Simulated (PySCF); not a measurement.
# CoH4O4 (-2): ligand-field states

Wanted: ligand-field states for CoH4O4 (-2).

Programs: PySCF 2.14.0, with routines of our own; each step states its level. All values are computed. Atoms count from 0.

### Step 1. The system as given

9 atoms, charge -2, states of the metal's open shell are computed; geometry from: model start, shaken.

### Step 2. Geometry optimisation at PBE0-D3(BJ)/def2-TZVP

Job settings and geometry (Å):

```
{"job": {"xc": "PBE0", "basis": "def2-TZVP", "d3": "d3bj", "grid": 1, "maxiter": 45, "solvent": "water", "kind": "geom"}, "charge": -2, "metal": "Co", "open_shell": "d7"}
Co     0.000020     0.004480    -0.004110
O      1.846640    -0.006820    -0.014870
H      2.400900     0.820100    -0.007380
O     -1.869310     0.007350     0.005350
H     -2.398420    -0.813960    -0.000440
O      0.010430     1.839840    -0.006860
H     -0.028520     2.380660     0.772370
O     -0.003530    -1.879010     0.004070
H      0.002350    -2.402800    -0.837750
```

The run is started by

```bash
> OMP_NUM_THREADS=1 python lf_run.py task.json out
```

This one command runs all jobs of the session in turn.

Log:

```text
step   0  E = -1685.91808904  max force = 0.043256
step   1  E = -1685.92658978  max force = 0.012787
step   2  E = -1685.93236198  max force = 0.033609
step   3  E = -1685.93786804  max force = 0.015281
step   4  E = -1685.93912955  max force = 0.002879
step   5  E = -1685.93919940  max force = 0.000668
step   6  E = -1685.93924085  max force = 0.000772
step   7  E = -1685.93925017  max force = 0.000624
step   8  E = -1685.93925486  max force = 0.000288
optimisation converged
```

Wall time 12 min (1 thread of Arm Neoverse N1, shared host); peak memory 1.4 GiB.

Along the way:

```
step  energy from step 0 (eV)  largest force component (eV/Å)
   0                   0.0000                          2.2243
   1                  -0.2313                          0.6575
   2                  -0.3884                          1.7282
   3                  -0.5382                          0.7858
   4                  -0.5725                          0.1480
   5                  -0.5744                          0.0343
   6                  -0.5756                          0.0397
   7                  -0.5758                          0.0321
   8                  -0.5760                          0.0148
```

Close pairs (by a distance rule), those that changed most:

```csv
bond,before (Å),after (Å),change (Å)
Co0–O1,1.847,1.903,+0.057
Co0–O5,1.835,1.873,+0.038
Co0–O3,1.869,1.904,+0.035
O1–H2,0.996,0.962,-0.034
O7–H8,0.991,0.963,-0.029
O3–H4,0.977,0.962,-0.015
O5–H6,0.949,0.963,+0.013
Co0–O7,1.884,1.874,-0.010
```

The end geometry:

```
Co   -0.00099   -0.00587   -0.01159
O     1.90131   -0.00652    0.05376
H     2.01750    0.94190   -0.05597
O    -1.90416   -0.00430   -0.07551
H    -2.02363   -0.95090    0.04544
O     0.05140    1.86342   -0.11551
H    -0.07244    2.14707    0.79617
O    -0.05452   -1.87568    0.09402
H     0.04610   -2.15927   -0.82044
```

| at the end point | value |
| --- | --- |
| point group (found at 0.08 Å tolerance) | Ci |
| rotational constants (GHz, main isotopes) | 4.260, 3.831, 2.044 |
| ⟨S²⟩ | 0.776 |

### Step 3. Ligand-field states: state-averaged CASSCF in water

Job settings and geometry (Å):

```
{"job": {"kind": "lf", "basis": {"metal": "x2c-TZVPall", "ligand": "x2c-SVPall"}, "nevpt": true, "solvent": "water"}, "charge": -2, "metal": "Co", "open_shell": "d7"}
Co     0.000000     0.000000     0.000000
O      1.903671     0.024538    -0.000000
H      2.004677     0.978745    -0.065185
O     -1.903671    -0.024538     0.000000
H     -2.004677    -0.978745     0.065185
O      0.024143     1.873080     0.000000
H     -0.060163     2.103005     0.930996
O     -0.024143    -1.873080    -0.000000
H      0.060163    -2.103005    -0.930996
```

Method: state-averaged CASSCF of the metal d shell, SC-NEVPT2 on the averaged canonical orbitals, state-interaction spin-orbit coupling.

Log:

```text
basis functions 124, electrons 65, active (7e, 5o)
stage 1: DIIS on the effective Fock matrix, level shift 0.30
cycle   1  E = -1684.2830856805  dE = -1.684e+03  max|g| = 4.076e+00
cycle   2  E = -1689.7136262085  dE = -5.431e+00  max|g| = 2.579e+00
cycle   3  E = -1687.2751273454  dE =  2.438e+00  max|g| = 3.881e+00
cycle   4  E = -1692.8154513271  dE = -5.540e+00  max|g| = 7.121e-01
cycle   5  E = -1693.4480195796  dE = -6.326e-01  max|g| = 2.519e-01
cycle   6  E = -1693.6208571867  dE = -1.728e-01  max|g| = 1.814e-01
cycle   7  E = -1693.6823434435  dE = -6.149e-02  max|g| = 1.154e-01
cycle   8  E = -1693.6810948657  dE =  1.249e-03  max|g| = 1.100e-01
cycle   9  E = -1693.6651532760  dE =  1.594e-02  max|g| = 1.774e-01
cycle  10  E = -1693.6518327961  dE =  1.332e-02  max|g| = 2.113e-01
cycle  11  E = -1693.6378239232  dE =  1.401e-02  max|g| = 2.338e-01
cycle  12  E = -1693.6098836247  dE =  2.794e-02  max|g| = 2.429e-01
cycle  13  E = -1693.5346474152  dE =  7.524e-02  max|g| = 3.007e-01
cycle  14  E = -1693.4243072103  dE =  1.103e-01  max|g| = 3.224e-01
cycle  15  E = -1693.3033963680  dE =  1.209e-01  max|g| = 3.102e-01
stage 2: quasi-Newton rotations from the point of smallest gradient
cycle  17  E = -1693.6981643556  dE = -1.707e-02  max|g| = 5.203e-02
cycle  18  E = -1693.6990917868  dE = -9.274e-04  max|g| = 2.775e-02
cycle  19  E = -1693.6995955886  dE = -5.038e-04  max|g| = 2.914e-03
cycle  20  E = -1693.6996138933  dE = -1.830e-05  max|g| = 1.192e-03
cycle  21  E = -1693.6996206189  dE = -6.726e-06  max|g| = 7.409e-04
cycle  22  E = -1693.6996214493  dE = -8.304e-07  max|g| = 2.351e-04
cycle  23  E = -1693.6996216173  dE = -1.680e-07  max|g| = 9.414e-05
cycle  24  E = -1693.6996216378  dE = -2.056e-08  max|g| = 4.802e-05
cycle  25  E = -1693.6996216410  dE = -3.204e-09  max|g| = 1.287e-05
cycle  26  E = -1693.6996216414  dE = -3.895e-10  max|g| = 7.464e-06
converged average energy = -1693.6996216414

 mult deg   label        CASSCF/cm-1   NEVPT2/cm-1
   4   1   4Ag                 0.0           0.0
   2   1   2Ag              6968.9         151.4
   4   1   4Ag               648.8         861.1
   4   1   4Ag               464.3        1035.1
   4   1   4Ag              1091.8        2351.5
   2   1   2Ag              8514.2        2401.3
   2   1   2Ag              7515.8        2805.2
   2   1   2Ag             14087.0        8822.5
   4   1   4Ag              9359.8       10339.8
   4   1   4Ag              9605.5       10816.4
   2   1   2Ag             18506.9       17401.0
   2   1   2Ag             18575.8       17520.9
   2   1   2Ag             19674.3       18497.3
   4   1   4Ag             15184.5       19432.2
   2   1   2Ag             21783.6       20317.8
   2   1   2Ag             23324.5       21073.2
   2   1   2Ag             23080.8       21165.2
   2   1   2Ag             23192.8       21927.9
   2   1   2Ag             24043.8       23613.4
   2   1   2Ag             27655.9       24605.7
   2   1   2Ag             27260.8       25292.7
   2   1   2Ag             26949.2       25471.7
   2   1   2Ag             27365.5       25959.7
   2   1   2Ag             27839.7       26086.6
   4   1   4Ag             25032.3       27041.9
   4   1   4Ag             26334.7       29120.2
   2   1   2Ag             33882.6       32077.3
   2   1   2Ag             34438.7       32887.0
   2   1   2Ag             34851.8       35648.1
   2   1   2Ag             35595.6       37530.7
   2   1   2Ag             36790.0       37669.2
   2   1   2Ag             37107.0       39003.1
   2   1   2Ag             36320.9       39523.0
   2   1   2Ag             38989.9       40625.0
   4   1   4Ag             39143.2       41901.5
   2   1   2Ag             40035.4       42990.2
   2   1   2Ag             41446.9       45096.5
   2   1   2Ag             42235.2       45932.8
   2   1   2Ag             49402.5       48624.4
   2   1   2Ag             52876.6       50350.4
   2   1   2Ag             50472.8       50452.4
   2   1   2Ag             52930.6       52840.7
   2   1   2Ag             56503.1       56012.7
   2   1   2Ag             56895.1       56777.0
   2   1   2Ag             57612.4       57883.1
   2   1   2Ag             68857.4       64103.2
   2   1   2Ag             73290.2       69345.9
   2   1   2Ag             81140.4       77169.7
   2   1   2Ag             81985.5       78415.8
   2   1   2Ag             84719.0       80685.7

spin-orbit levels / cm-1
      0.00  x2  4Ag 0.60 2Ag 0.34
    342.75  x2  4Ag 0.76 4Ag 0.12 2Ag 0.09
    684.14  x2  2Ag 0.38 4Ag 0.33 4Ag 0.23
   1009.95  x2  4Ag 0.46 4Ag 0.40 4Ag 0.06
   1423.55  x2  4Ag 0.66 4Ag 0.20 2Ag 0.04
   1545.57  x2  4Ag 0.44 4Ag 0.32 2Ag 0.12
   1832.37  x2  4Ag 0.50 4Ag 0.27 4Ag 0.11
   2575.88  x2  2Ag 0.38 4Ag 0.35 2Ag 0.13
   2932.57  x2  4Ag 0.73 2Ag 0.21
   3084.23  x2  4Ag 0.53 2Ag 0.35 4Ag 0.06
   4072.34  x2  2Ag 0.53 4Ag 0.21 2Ag 0.16
   9355.19  x2  2Ag 0.98
  10555.18  x2  4Ag 0.71 4Ag 0.28
  10824.36  x2  4Ag 0.91 4Ag 0.09
  11392.37  x2  4Ag 0.91 4Ag 0.09
  11624.05  x2  4Ag 0.72 4Ag 0.28
  17537.73  x2  2Ag 0.55 2Ag 0.41
  18236.66  x2  2Ag 0.46 2Ag 0.34 2Ag 0.19
  19129.99  x2  2Ag 0.70 2Ag 0.11 2Ag 0.09
  19938.23  x2  4Ag 0.97
  20034.29  x2  4Ag 0.90 2Ag 0.06
  20845.70  x2  2Ag 0.91 2Ag 0.03
  21597.94  x2  2Ag 0.79 2Ag 0.14 2Ag 0.04
  21739.91  x2  2Ag 0.81 2Ag 0.15
  22462.20  x2  2Ag 0.96
  24152.37  x2  2Ag 0.98
  25162.06  x2  2Ag 0.96
  25801.42  x2  2Ag 0.91 2Ag 0.04
  25996.31  x2  2Ag 0.93 2Ag 0.04
  26463.87  x2  2Ag 0.84 2Ag 0.12
```

Run time: 13 s. Hardware: 1 thread of Arm Neoverse N1, shared host; peak memory 0.64 GiB.

Warnings kept with the result: spin Hamiltonian not valid, low-lying orbital states.

From this job:

| quantity | value |
| --- | --- |
| spin-orbit constant ζ | 508 cm⁻¹ |

Powder susceptibility:

```
T (K)  χT (cm³ K/mol)  μ(eff)
    2           1.365    3.30
    5           1.377    3.32
   10           1.397    3.34
   20           1.437    3.39
   30           1.476    3.44
   50           1.556    3.53
   75           1.654    3.64
  100           1.749    3.74
  150           1.920    3.92
  200           2.064    4.06
  250           2.184    4.18
  300           2.285    4.28
```

Orbitals, density, ELF and potential are computed afterwards from the orbital file.

The spin density lies nearest to Co0 94 %.

### Step 4. Ligand-field states: state-averaged CASSCF (basis x2c-TZVPall) in water

The job, as its differences from that of step 3:

```diff
@@ -1,2 +1,2 @@
-{"job": {"kind": "lf", "basis": {"metal": "x2c-TZVPall", "ligand": "x2c-SVPall"}, "nevpt": true, "solvent": "water"}, "charge": -2, "metal": "Co", "open_shell": "d7"}
+{"job": {"kind": "lf", "basis": "x2c-TZVPall", "nevpt": true, "solvent": "water"}, "charge": -2, "metal": "Co", "open_shell": "d7"}
 Co     0.000000     0.000000     0.000000
```

Level: state-averaged CASSCF of the metal d shell, SC-NEVPT2 on the averaged canonical orbitals, state-interaction spin-orbit coupling.

Log:

```text
basis functions 196, electrons 65, active (7e, 5o)
stage 1: DIIS on the effective Fock matrix, level shift 0.30
cycle   1  E = -1682.8083420554  dE = -1.683e+03  max|g| = 4.247e+00
cycle   2  E = -1689.4464086815  dE = -6.638e+00  max|g| = 2.266e+00
cycle   3  E = -1686.6734427256  dE =  2.773e+00  max|g| = 3.264e+00
cycle   4  E = -1693.1182102184  dE = -6.445e+00  max|g| = 8.015e-01
cycle   5  E = -1693.7350692268  dE = -6.169e-01  max|g| = 1.709e-01
cycle   6  E = -1693.9435086454  dE = -2.084e-01  max|g| = 2.101e-01
cycle   7  E = -1694.0425805594  dE = -9.907e-02  max|g| = 2.058e-01
cycle   8  E = -1694.0747104982  dE = -3.213e-02  max|g| = 1.366e-01
cycle   9  E = -1694.0843671375  dE = -9.657e-03  max|g| = 8.453e-02
cycle  10  E = -1694.0931360122  dE = -8.769e-03  max|g| = 4.124e-02
cycle  11  E = -1694.0957042950  dE = -2.568e-03  max|g| = 9.569e-03
cycle  12  E = -1694.0957793808  dE = -7.509e-05  max|g| = 6.362e-03
cycle  13  E = -1694.0957508580  dE =  2.852e-05  max|g| = 1.007e-02
cycle  14  E = -1694.0957276546  dE =  2.320e-05  max|g| = 1.484e-02
cycle  15  E = -1694.0956864345  dE =  4.122e-05  max|g| = 1.614e-02
cycle  16  E = -1694.0956690146  dE =  1.742e-05  max|g| = 1.658e-02
cycle  17  E = -1694.0957111051  dE = -4.209e-05  max|g| = 1.504e-02
cycle  18  E = -1694.0957544532  dE = -4.335e-05  max|g| = 1.382e-02
cycle  19  E = -1694.0957339566  dE =  2.050e-05  max|g| = 1.320e-02
cycle  20  E = -1694.0957947589  dE = -6.080e-05  max|g| = 1.230e-02
cycle  21  E = -1694.0958158807  dE = -2.112e-05  max|g| = 1.190e-02
cycle  22  E = -1694.0958764827  dE = -6.060e-05  max|g| = 8.552e-03
cycle  23  E = -1694.0958605055  dE =  1.598e-05  max|g| = 9.808e-03
cycle  24  E = -1694.0958761577  dE = -1.565e-05  max|g| = 8.196e-03
cycle  25  E = -1694.0958803405  dE = -4.183e-06  max|g| = 8.378e-03
cycle  26  E = -1694.0959208402  dE = -4.050e-05  max|g| = 4.456e-03
stage 2: quasi-Newton rotations from the point of smallest gradient
cycle  28  E = -1694.0959818685  dE = -6.103e-05  max|g| = 1.102e-03
cycle  29  E = -1694.0959833128  dE = -1.444e-06  max|g| = 4.949e-04
cycle  30  E = -1694.0959836019  dE = -2.891e-07  max|g| = 1.806e-04
cycle  31  E = -1694.0959836389  dE = -3.702e-08  max|g| = 3.649e-05
cycle  32  E = -1694.0959836435  dE = -4.654e-09  max|g| = 2.534e-05
cycle  33  E = -1694.0959836449  dE = -1.379e-09  max|g| = 6.721e-06
converged average energy = -1694.0959836449

 mult deg   label        CASSCF/cm-1   NEVPT2/cm-1
   4   1   4Ag                 0.0           0.0
   4   1   4Ag               613.1         752.6
   2   1   2Ag              7350.9         794.5
   4   1   4Ag               379.4         865.4
   4   1   4Ag               930.4        2045.6
   2   1   2Ag              8779.0        2840.5
   2   1   2Ag              7668.2        3039.1
   2   1   2Ag             14323.4        9307.9
   4   1   4Ag              9137.3       10031.8
   4   1   4Ag              9345.4       10309.8
   2   1   2Ag             18620.0       16850.0
   2   1   2Ag             18419.9       17826.5
   2   1   2Ag             19646.0       18344.2
   4   1   4Ag             14818.1       18712.8
   2   1   2Ag             21753.2       20219.6
   2   1   2Ag             23256.9       20830.3
   2   1   2Ag             23020.6       21375.4
   2   1   2Ag             23053.5       21387.2
   2   1   2Ag             23826.8       23332.6
   2   1   2Ag             27641.9       24583.9
   2   1   2Ag             27735.4       24987.1
   2   1   2Ag             26863.6       25225.7
   2   1   2Ag             27257.2       25243.3
   2   1   2Ag             27137.8       25849.3
   4   1   4Ag             24612.7       26118.6
   4   1   4Ag             25805.4       28043.0
   2   1   2Ag             33679.2       31796.0
   2   1   2Ag             34168.0       32379.0
   2   1   2Ag             34594.6       34955.2
   2   1   2Ag             35250.8       36759.1
   2   1   2Ag             36432.7       36976.8
   2   1   2Ag             36718.1       38216.3
   2   1   2Ag             35872.4       38638.2
   2   1   2Ag             38624.1       39892.9
   4   1   4Ag             38419.7       40615.0
   2   1   2Ag             39527.9       42009.2
   2   1   2Ag             40824.7       43954.9
   2   1   2Ag             41552.8       44741.6
   2   1   2Ag             49007.2       47732.8
   2   1   2Ag             49976.4       49398.7
   2   1   2Ag             52547.6       49698.1
   2   1   2Ag             52337.0       51741.1
   2   1   2Ag             55958.3       54980.1
   2   1   2Ag             56314.9       55667.8
   2   1   2Ag             57003.1       56687.4
   2   1   2Ag             68521.8       63151.3
   2   1   2Ag             72844.5       68322.4
   2   1   2Ag             80547.2       75933.5
   2   1   2Ag             81291.8       77062.8
   2   1   2Ag             84074.5       79406.6

spin-orbit levels / cm-1
      0.00  x2  4Ag 0.78 4Ag 0.10 2Ag 0.08
    274.99  x2  4Ag 0.84 4Ag 0.07 2Ag 0.05
    729.07  x2  4Ag 0.43 4Ag 0.37 2Ag 0.10
    870.71  x2  4Ag 0.44 2Ag 0.29 4Ag 0.13
   1219.92  x2  4Ag 0.83 2Ag 0.07 4Ag 0.04
   1394.31  x2  4Ag 0.51 4Ag 0.26 2Ag 0.07
   1737.40  x2  4Ag 0.40 2Ag 0.28 4Ag 0.15
   2407.89  x2  4Ag 0.66 2Ag 0.20 4Ag 0.06
   2600.61  x2  4Ag 0.85 4Ag 0.08
   3147.05  x2  2Ag 0.61 2Ag 0.18 4Ag 0.15
   4158.26  x2  2Ag 0.55 2Ag 0.27 4Ag 0.10
   9722.77  x2  2Ag 0.96
  10090.47  x2  4Ag 0.62 4Ag 0.36
  10394.16  x2  4Ag 0.82 4Ag 0.17
  10814.73  x2  4Ag 0.82 4Ag 0.17
  11088.99  x2  4Ag 0.63 4Ag 0.36
  17088.00  x2  2Ag 0.86 2Ag 0.11
  18132.70  x2  2Ag 0.55 2Ag 0.35 2Ag 0.08
  18866.17  x2  4Ag 0.37 2Ag 0.34 2Ag 0.25
  19136.05  x2  4Ag 0.97
  19331.97  x2  4Ag 0.61 2Ag 0.27 2Ag 0.08
  20639.16  x2  2Ag 0.91 2Ag 0.05
  21269.66  x2  2Ag 0.92 2Ag 0.05
  21756.84  x2  2Ag 0.53 2Ag 0.45
  21884.42  x2  2Ag 0.51 2Ag 0.44
  23770.45  x2  2Ag 0.98
  24999.42  x2  2Ag 0.88 2Ag 0.09
  25452.32  x2  2Ag 0.79 2Ag 0.11 2Ag 0.06
  25596.96  x2  2Ag 0.51 2Ag 0.42 4Ag 0.03
  25659.04  x2  2Ag 0.42 2Ag 0.38 2Ag 0.09
```

It took 25 s on 1 thread of Arm Neoverse N1, shared host; peak memory 0.64 GiB.

In short:

| quantity | value |
| --- | --- |
| spin-orbit constant ζ | 508 cm⁻¹ |

Powder susceptibility:

```
T (K)  χT (cm³ K/mol)  μ(eff)
    2           2.462    4.44
   20           2.557    4.52
  100           2.938    4.85
  300           3.225    5.08
```

(Part 1 of 2 ends here.)
